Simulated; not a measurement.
# TeRuSe: the cost of one run

Method: DFT PBE+D3(BJ), scalar-relativistic, plane waves, PAW.

## 1. The structure to begin with

It takes space group P3m1 (No. 156, trigonal). The conventional cell has a = 3.559 Å, b = 3.559 Å, c = 23.341 Å, α = 90.00°, β = 90.00°, γ = 120.00°. Around Ru (site symmetry 3m) lie 3 Se at 2.65 Å and 3 Te at 2.65 Å. Around Se (site symmetry 3m) lie 3 Ru at 2.65 Å. Te (site symmetry 3m) is surrounded by 3 Ru at 2.65 Å.

Structure file:

```cif
data_structure
_symmetry_space_group_name_H-M 'P3m1'
_symmetry_Int_Tables_number 156
_cell_length_a 3.5589
_cell_length_b 3.5589
_cell_length_c 23.3412
_cell_angle_alpha 90.000
_cell_angle_beta 90.000
_cell_angle_gamma 120.000
_cell_volume 256.03
loop_
_atom_site_label
_atom_site_type_symbol
_atom_site_symmetry_multiplicity
_atom_site_Wyckoff_symbol
_atom_site_fract_x
_atom_site_fract_y
_atom_site_fract_z
_atom_site_occupancy
Ru1 Ru 1 a 0.00000 0.00000 0.50000 1
Se1 Se 1 b 0.33333 0.66667 0.57157 1
Te1 Te 1 b 0.33333 0.66667 0.42843 1
```

Free-standing sheet.

## 2. Relaxing the sheet and its cell in the plane

File input.yaml:

```yaml
crystal:
  lattice:
    - [3.55893776, 0.0, 0.0]
    - [-1.77946888, 3.08213051, 0.0]
    - [0.0, 0.0, 23.3412081734]
  atoms:
    - { symbol: Ru, position: [0.0, 0.0, 0.5], spin: 1.0 }
    - { symbol: Se, position: [0.33333333, 0.66666667, 0.5715731625] }
    - { symbol: Te, position: [0.33333333, 0.66666667, 0.4284268375] }
basis:
  ecutwfc: 420
  fft_grid_basis: typed
kpoints:
  mp_grid: { grid: [12, 12, 1] }
hamiltonian:
  xc: pbe
  dispersion: d3bj
scf:
  occupations: { method: gaussian, width: 0.05 }
output:
  forces: true
  eigenvalues: true
  populations: true
  stress: true
efield:
  axis: 3
  dipole_correction: true
  ramp_width: 0.04
magnetization:
  spin_polarized: true
relax:
  adjacent_minimum: "off"
  f_tol: 0.02
  max_steps: 60
  cell: { fix: [c, alpha, beta], stress_tol: 0.05 }
```

On the command line:

```
$ dft run input.yaml --threads 1 --pin off --max-ram 2211MiB --backend cpu --events-out ev --progress --plain --runs-dir out
```

What time and memory should one allow on 1 thread of Intel Xeon Platinum 8375C at 2.90GHz (Ice Lake), shared host?

About 7.6 min, with a peak of 0.69 GiB.
